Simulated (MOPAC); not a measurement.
# AlBH3SO2F (SMILES O[B](S)[Al]([OH])[F]), step by step, part 2 of 4

MOPAC 23.2.5.

### Step 4. Energy and one-electron properties at PM6-D3H4X (run 3)

mol.mop reads:

```
PM6-D3H4X PL VECTORS ENPART 1SCF AUX(PRECISION=6) T=10M THREADS=1
job AlBFH3O2S
O[B](S)[Al]([OH])[F]
O     -1.600488 +1    -0.378268 +1     1.093047 +1
B     -0.505689 +1    -0.440306 +1     0.305876 +1
S     -0.023599 +1    -2.080289 +1    -0.168960 +1
Al     0.523519 +1     1.112853 +1    -0.305781 +1
O      1.947872 +1     1.146486 +1    -1.285357 +1
F     -0.005526 +1     2.594539 +1     0.154537 +1
H     -1.960875 +1     0.449628 +1     1.413970 +1
H     -0.974168 +1    -2.817913 +1     0.448049 +1
H      2.249845 +1     0.242024 +1    -1.550936 +1
```

Command:

```bash
$ mopac mol.mop
```

mol.out:

```text
MOPAC v23.2.5
PM6-D3H4X CALCULATION RESULTS

 *  PM6-D3H4   - CORRECT DISPERSION AND HYDROGEN BOND TERMS USING THE D3H4 METHOD
 *  1SCF       - DO 1 SCF AND THEN STOP
 *  THREADS=1  - MULTI-THREADING NOT USED
 *  AUX        - OUTPUT AUXILIARY INFORMATION
 *  ENPART     - ENERGY TO BE PARTITIONED INTO COMPONENTS
 *  VECTORS    - FINAL EIGENVECTORS TO BE PRINTED
 *  PL         - MONITOR CONVERGENCE IN DENSITY MATRIX
PM6-D3H4X PL VECTORS ENPART 1SCF AUX(PRECISION=6) T=10M THREADS=1
 job AlBFH3O2S
 O[B](S)[Al]([OH])[F]
   ATOM   CHEMICAL          X               Y               Z
  NUMBER   SYMBOL      (ANGSTROMS)     (ANGSTROMS)     (ANGSTROMS)

     1       O         -1.60048800  *  -0.37826800  *   1.09304700  *
     2       B         -0.50568900  *  -0.44030600  *   0.30587600  *
     3       S         -0.02359900  *  -2.08028900  *  -0.16896000  *
     4      Al          0.52351900  *   1.11285300  *  -0.30578100  *
     5       O          1.94787200  *   1.14648600  *  -1.28535700  *
     6       F         -0.00552600  *   2.59453900  *   0.15453700  *
     7       H         -1.96087500  *   0.44962800  *   1.41397000  *
     8       H         -0.97416800  *  -2.81791300  *   0.44804900  *
     9       H          2.24984500  *   0.24202400  *  -1.55093600  *

          CARTESIAN COORDINATES

    NO.       ATOM           X           Y           Z

     1         O         -1.6005     -0.3783      1.0930
     2         B         -0.5057     -0.4403      0.3059
     3         S         -0.0236     -2.0803     -0.1690
     4        Al          0.5235      1.1129     -0.3058
     5         O          1.9479      1.1465     -1.2854
     6         F         -0.0055      2.5945      0.1545
     7         H         -1.9609      0.4496      1.4140
     8         H         -0.9742     -2.8179      0.4480
     9         H          2.2498      0.2420     -1.5509

           Empirical Formula: H3 O2 B S Al F  =     9 atoms

      MOLECULAR POINT GROUP   :   Cs

      RHF CALCULATION, NO. OF DOUBLY OCCUPIED LEVELS = 17

 ITERATION   1 PLS= 0.100E+01 0.000E+00 ENERGY     3664.368140 DELTAE 3564.3681400
 ITERATION   2 PLS= 0.118E+01 0.000E+00 ENERGY     -165.197699 DELTAE-3829.5658386
 ITERATION   3 PLS= 0.783E-01 0.000E+00 ENERGY     -229.440042 DELTAE  -64.2423435
 ITERATION   4 PLS= 0.472E-01 0.000E+00 ENERGY     -276.414133 DELTAE  -46.9740904
 ITERATION   5 PLS= 0.169E-01 0.000E+00 ENERGY     -256.824363 DELTAE   19.5897692
 ITERATION   6 PLS= 0.284E-01 0.000E+00 ENERGY     -259.559864 DELTAE   -2.7355011
 ITERATION   7 PLS= 0.143E-01 0.000E+00 ENERGY     -261.312924 DELTAE   -1.7530596
 ITERATION   8 PLS= 0.259E-02 0.000E+00 ENERGY     -260.348513 DELTAE    0.9644106
 ITERATION   9 PLS= 0.122E-02 0.000E+00 ENERGY     -260.354505 DELTAE   -0.0059914
 ITERATION  10 PLS= 0.513E-03 0.000E+00 ENERGY     -260.356957 DELTAE   -0.0024523
 ITERATION  11 PLS= 0.132E-03 0.000E+00 ENERGY     -260.356296 DELTAE    0.0006614

 -------------------------------------------------------------------------------
 PM6-D3H4X PL VECTORS ENPART 1SCF AUX(PRECISION=6) T=10M THREADS=1
 job AlBFH3O2S
 O[B](S)[Al]([OH])[F]

     1SCF WAS SPECIFIED, SO BFGS WAS NOT USED
     SCF FIELD WAS ACHIEVED

                              PM6-D3H4X CALCULATION

          FINAL HEAT OF FORMATION =       -260.35637 KCAL/MOL =   -1089.33104 KJ/MOL

          COSMO AREA              =        140.29 SQUARE ANGSTROMS
          COSMO VOLUME            =        133.33 CUBIC ANGSTROMS

          IONIZATION POTENTIAL    =          9.823415 EV
          HOMO LUMO ENERGIES (EV) =         -9.823 -0.478
          NO. OF FILLED LEVELS    =         17
          MOLECULAR WEIGHT        =        123.8724         POINT GROUP:  Cs

          MOLECULAR DIMENSIONS (Angstroms)

            Atom       Atom       Distance
            H     8    F     6     5.50627
            H     9    H     7     5.10699
            S     3    H     9     0.03728

          SCF CALCULATIONS        =          1

          WALL-CLOCK TIME         =      0.039 SECONDS
          COMPUTATION TIME        =      0.021 SECONDS

   ATOM   CHEMICAL          X               Y               Z
  NUMBER   SYMBOL      (ANGSTROMS)     (ANGSTROMS)     (ANGSTROMS)

     1       O         -1.60048800  *  -0.37826800  *   1.09304700  *
     2       B         -0.50568900  *  -0.44030600  *   0.30587600  *
     3       S         -0.02359900  *  -2.08028900  *  -0.16896000  *
     4      Al          0.52351900  *   1.11285300  *  -0.30578100  *
     5       O          1.94787200  *   1.14648600  *  -1.28535700  *
     6       F         -0.00552600  *   2.59453900  *   0.15453700  *
     7       H         -1.96087500  *   0.44962800  *   1.41397000  *
     8       H         -0.97416800  *  -2.81791300  *   0.44804900  *
     9       H          2.24984500  *   0.24202400  *  -1.55093600  *

                             CARTESIAN COORDINATES

   1    O       -1.600488000    -0.378268000     1.093047000
   2    B       -0.505689000    -0.440306000     0.305876000
   3    S       -0.023599000    -2.080289000    -0.168960000
   4   Al        0.523519000     1.112853000    -0.305781000
   5    O        1.947872000     1.146486000    -1.285357000
   6    F       -0.005526000     2.594539000     0.154537000
   7    H       -1.960875000     0.449628000     1.413970000
   8    H       -0.974168000    -2.817913000     0.448049000
   9    H        2.249845000     0.242024000    -1.550936000

           Empirical Formula: H3 O2 B S Al F  =     9 atoms

      MOLECULAR POINT GROUP   :   Cs

                EIGENVECTORS

   Root No.       9        10        11        12        13        14        15        16

                 9 a'      1 a"     10 a'      2 a"     11 a'      3 a"     12 a'     13 a'

               -14.732   -14.635   -14.435   -14.358   -13.652   -11.910   -11.651   -10.392

  S   O    1   -0.2297    0.0017   -0.0829    0.0014   -0.0239    0.0001    0.0053    0.1331
  Px  O    1    0.3050    0.1042    0.1479    0.5142   -0.0156   -0.0163    0.2196   -0.1104
  Py  O    1    0.4718   -0.0152    0.1859   -0.0587    0.0434    0.0013    0.1278   -0.2918
  Pz  O    1   -0.1806    0.1502   -0.0709    0.7231    0.0215   -0.0212   -0.1481    0.0557
  S   B    2    0.0308   -0.0006   -0.0225   -0.0008    0.0491    0.0009   -0.3164    0.0868
  Px  B    2   -0.1078    0.0515   -0.0610    0.2171    0.0217    0.0064   -0.2017    0.1358
  Py  B    2    0.1426   -0.0064    0.0903   -0.0235   -0.1170   -0.0005   -0.0130    0.4682
  Pz  B    2    0.0886    0.0709    0.0595    0.3031   -0.0229    0.0077    0.1431   -0.0606
  S   S    3    0.0040    0.0001   -0.0111    0.0003    0.0607   -0.0005    0.3123    0.1288
  Px  S    3   -0.0621    0.0184   -0.0569    0.0884    0.1279    0.0096    0.4927    0.3029
  Py  S    3   -0.1622   -0.0014   -0.1505   -0.0110    0.2431   -0.0008   -0.0715   -0.4186
  Pz  S    3    0.0311    0.0248    0.0320    0.1240   -0.0709    0.0152   -0.3554   -0.2523
  x2  S    3    0.0206   -0.0009    0.0183   -0.0030   -0.0260   -0.0002    0.0302    0.0387
  xz  S    3   -0.0142   -0.0005   -0.0149   -0.0021    0.0321   -0.0001    0.0823    0.0288
  z2  S    3    0.0035    0.0025    0.0021    0.0107    0.0036    0.0003    0.0572    0.0278
  yz  S    3   -0.0205    0.0040   -0.0205    0.0188    0.0413    0.0010    0.0398   -0.0495
  xy  S    3    0.0268    0.0029    0.0282    0.0146   -0.0578    0.0008   -0.0767    0.0566
  S  Al    4   -0.2612    0.0023    0.0274    0.0010   -0.1869    0.0002   -0.1128    0.2304
  Px Al    4    0.0433    0.1020   -0.0082    0.0081   -0.1729    0.1205    0.1169   -0.1635
  Py Al    4   -0.1328   -0.0083    0.1205   -0.0039    0.2054   -0.0117    0.1490   -0.2306
  Pz Al    4   -0.0358    0.1480    0.0135    0.0096    0.1320    0.1756   -0.0703    0.0982
  x2 Al    4    0.0286   -0.0066   -0.0285   -0.0071   -0.0207    0.0276    0.0103   -0.0017
  xz Al    4   -0.0103   -0.0046    0.0157   -0.0058    0.0077    0.0211   -0.0038    0.0032
  z2 Al    4    0.0099    0.0180   -0.0100    0.0083   -0.0100   -0.0485    0.0063   -0.0014
  yz Al    4   -0.0240    0.0328   -0.0061   -0.0226   -0.0116   -0.0011    0.0172   -0.0165
  xy Al    4    0.0313    0.0235    0.0105   -0.0154    0.0200   -0.0044   -0.0265    0.0240
  S   O    5    0.1367   -0.0017   -0.0735    0.0002    0.2799    0.0003   -0.0748    0.0698
  Px  O    5    0.0554    0.0401    0.1080   -0.0085    0.4604    0.5494   -0.1532    0.1620
  Py  O    5    0.2792   -0.0071   -0.1567    0.0012    0.4941   -0.0500   -0.1459    0.1609
  Pz  O    5   -0.0198    0.0592   -0.0846   -0.0034   -0.2863    0.7961    0.0987   -0.1020
  S   F    6    0.0612   -0.0005   -0.0262    0.0006   -0.0393    0.0000   -0.0103    0.0116
  Px  F    6   -0.1889    0.5473    0.7220   -0.1349    0.1186   -0.0611   -0.0214    0.0179
  Py  F    6    0.4751   -0.0536    0.1652    0.0070   -0.2497    0.0061   -0.1176    0.2129
  Pz  F    6    0.1709    0.7846   -0.4964   -0.1624   -0.0980   -0.0884    0.0064    0.0013
  S   H    7    0.0835   -0.0008    0.0205   -0.0008    0.0354    0.0001   -0.0567   -0.1392
  S   H    8    0.1060   -0.0005    0.1055    0.0005   -0.2087    0.0004   -0.3584   -0.0009
  S   H    9   -0.1450    0.0017    0.1188   -0.0017   -0.1200   -0.0002    0.0314   -0.0306

   Root No.      17        18        19        20        21        22        23        24

                 4 a"      5 a"     14 a'     15 a'     16 a'     17 a'      6 a"      7 a"

                -9.823    -0.478    -0.328     0.361     1.383     1.642     1.709     1.787

  S   O    1    0.0000   -0.0006    0.1165    0.0277   -0.1789    0.0405   -0.0012   -0.0001
  Px  O    1   -0.1452   -0.1796    0.1050    0.0348   -0.1953    0.0013   -0.0162   -0.0038
  Py  O    1    0.0151    0.0191    0.0143    0.0266   -0.1141    0.0090    0.0015    0.0004
  Pz  O    1   -0.2022   -0.2506   -0.0736   -0.0235    0.1326   -0.0008   -0.0208   -0.0052
  S   B    2    0.0006   -0.0003   -0.5152    0.1001    0.3199    0.0654    0.0031    0.0001
  Px  B    2    0.1153    0.4472   -0.0288    0.0970   -0.2017    0.0911    0.0586    0.0129
  Py  B    2   -0.0117   -0.0490    0.3023   -0.0933    0.1925    0.1058   -0.0075   -0.0014
  Pz  B    2    0.1607    0.6279    0.0429   -0.0745    0.1532   -0.0552    0.0837    0.0183
  S   S    3    0.0000    0.0004    0.1068   -0.0904    0.0186    0.0091   -0.0007    0.0000
  Px  S    3    0.5473   -0.1589   -0.1402    0.3346   -0.0020   -0.0722   -0.0217   -0.0106
  Py  S    3   -0.0627    0.0190    0.5196    0.1486    0.0562   -0.0112    0.0013    0.0012
  Pz  S    3    0.7682   -0.2221    0.1421   -0.2268    0.0074    0.0500   -0.0311   -0.0149
  x2  S    3   -0.0104   -0.0146    0.2547    0.0340    0.6263   -0.3173   -0.0601   -0.4668
  xz  S    3   -0.0071   -0.0099    0.0032   -0.4079    0.0421    0.7298   -0.0525   -0.3248
  z2  S    3    0.0267    0.0747    0.1250   -0.1944    0.3682    0.0731    0.2996    0.7204
  yz  S    3    0.0294    0.1702   -0.1945   -0.3381   -0.1212   -0.2933    0.5602   -0.3534
  xy  S    3    0.0236    0.1270    0.2174    0.5403    0.0113    0.3794    0.4171   -0.1779
  S  Al    4    0.0006    0.0000    0.2657   -0.1875   -0.2873   -0.2496   -0.0005   -0.0001
  Px Al    4    0.0192    0.2312   -0.0740    0.0665   -0.0379    0.0064   -0.3462   -0.0070
  Py Al    4   -0.0027   -0.0228   -0.0897    0.0112    0.0910    0.0045    0.0323    0.0006
  Pz Al    4    0.0285    0.3318    0.0459   -0.0491    0.0476   -0.0102   -0.5027   -0.0101
  x2 Al    4   -0.0046   -0.0129    0.0055   -0.0146    0.0092   -0.0049   -0.0001   -0.0002
  xz Al    4   -0.0032   -0.0090    0.0058   -0.0015   -0.0154   -0.0057   -0.0000   -0.0001
  z2 Al    4    0.0044    0.0164    0.0059   -0.0089   -0.0019   -0.0055   -0.0005    0.0006
  yz Al    4   -0.0129   -0.0225    0.0011    0.0035   -0.0050   -0.0007   -0.0028    0.0007
  xy Al    4   -0.0086   -0.0143   -0.0034   -0.0017    0.0075    0.0027   -0.0019    0.0006
  S   O    5    0.0003   -0.0002   -0.0051    0.0035    0.0457    0.0337   -0.0000    0.0000
  Px  O    5   -0.0185   -0.0599    0.0689   -0.0331   -0.1165   -0.0694    0.0811    0.0017
  Py  O    5    0.0029    0.0064    0.0565   -0.0171   -0.0953   -0.0624   -0.0076   -0.0002
  Pz  O    5   -0.0287   -0.0892   -0.0440    0.0228    0.0705    0.0453    0.1178    0.0025
  S   F    6   -0.0000    0.0002   -0.0066    0.0094    0.0006    0.0109    0.0000    0.0000
  Px  F    6   -0.0026   -0.0405   -0.0161    0.0181    0.0240    0.0303    0.0548    0.0008
  Py  F    6    0.0004    0.0024    0.1016   -0.0920   -0.0499   -0.0883   -0.0054   -0.0001
  Pz  F    6   -0.0037   -0.0589    0.0175   -0.0178   -0.0223   -0.0256    0.0794    0.0011
  S   H    7   -0.0000    0.0006   -0.1240   -0.0071    0.1149   -0.0622    0.0012    0.0001
  S   H    8    0.0003   -0.0003   -0.0188    0.3225   -0.0373   -0.0547    0.0007   -0.0001
  S   H    9   -0.0002    0.0001    0.0220   -0.0167   -0.0699   -0.0645    0.0000   -0.0001

              NET ATOMIC CHARGES AND DIPOLE CONTRIBUTIONS

  ATOM NO.   TYPE          CHARGE      No. of ELECS.   s-Pop       p-Pop       d-Pop
    1          O          -0.476066        6.4761     1.69527     4.78080
    2          B           0.044087        2.9559     1.10754     1.84837
    3          S          -0.276283        6.2763     1.90711     4.24985     0.11933
    4         Al           0.886410        2.1136     0.87490     1.17488     0.06380
    5          O          -0.630720        6.6307     1.81954     4.81118
    6          F          -0.421883        7.4219     1.96493     5.45695
    7          H           0.351232        0.6488     0.64877
    8          H           0.202038        0.7980     0.79796
    9          H           0.321186        0.6788     0.67881
 DIPOLE           X         Y         Z       TOTAL
 POINT-CHG.    -0.859    -2.063     0.496     2.289
 HYBRID        -0.495    -0.286     0.329     0.659
 SUM           -1.354    -2.349     0.825     2.834

          ATOMIC ORBITAL ELECTRON POPULATIONS

     Atom    s        px        py        pz      x^2-y^2     xz        z^2       yz        xy
    1  O   1.69527   1.56976   1.55647   1.65457
    2  B   1.10754   0.58892   0.78362   0.47583
    3  S   1.90711   1.46525   1.12911   1.65548   0.01610   0.02379   0.01029   0.02438   0.04478
    4 Al   0.87490   0.40257   0.50012   0.27219   0.01658   0.01312   0.00884   0.01015   0.01512
    5  O   1.81954   1.61986   1.43701   1.75430
    6  F   1.96493   1.91602   1.62099   1.91994
    7  H   0.64877
    8  H   0.79796
    9  H   0.67881

            For more detail of energy partitioning, add keyword 'LARGE'

                    Total contribution from hydrogen bonds:         0.000 disp.:   -0.768 Tot:    -0.768 kcal/mol

***  SUMMARY OF ENERGY PARTITION  ***
 ---------------------------------------
     ONE-CENTER TERMS

 ELECTRON-NUCLEAR  (ONE-ELECTRON)        -2207.9670 EV
 ELECTRON-ELECTRON (TWO-ELECTRON)          930.0771 EV

 TOTAL OF ONE-CENTER TERMS               -1277.8899 EV
 ---------------------------------------
     TWO-CENTER TERMS

 RESONANCE ENERGY                         -109.2410 EV
 EXCHANGE ENERGY                           -35.6713 EV

 EXCHANGE + RESONANCE ENERGY:             -144.9124 EV

 ELECTRON-ELECTRON REPULSION              2075.9043 EV
 ELECTRON-NUCLEAR ATTRACTION             -4251.3330 EV
 NUCLEAR-NUCLEAR REPULSION                2216.5058 EV

 TOTAL ELECTROSTATIC INTERACTION            41.0772 EV

 GRAND TOTAL OF TWO-CENTER TERMS          -103.8352 EV
 ---------------------------------------
 ETOT (EONE + ETWO)                      -1381.7250 EV

 *                    *
 * JOB ENDED NORMALLY *
 *                    *

 TOTAL JOB TIME:             0.05 SECONDS

 == MOPAC DONE ==
```

Run time: 0.08 s. Hardware: 1 thread of Arm Neoverse N1, shared host.

Atomic charges (e):

```
atom  program's own
  O1         -0.476
  B2         +0.044
  S3         -0.276
 Al4         +0.886
  O5         -0.631
  F6         -0.422
  H7         +0.351
  H8         +0.202
  H9         +0.321
```

(Continued in part 3 of 4.)
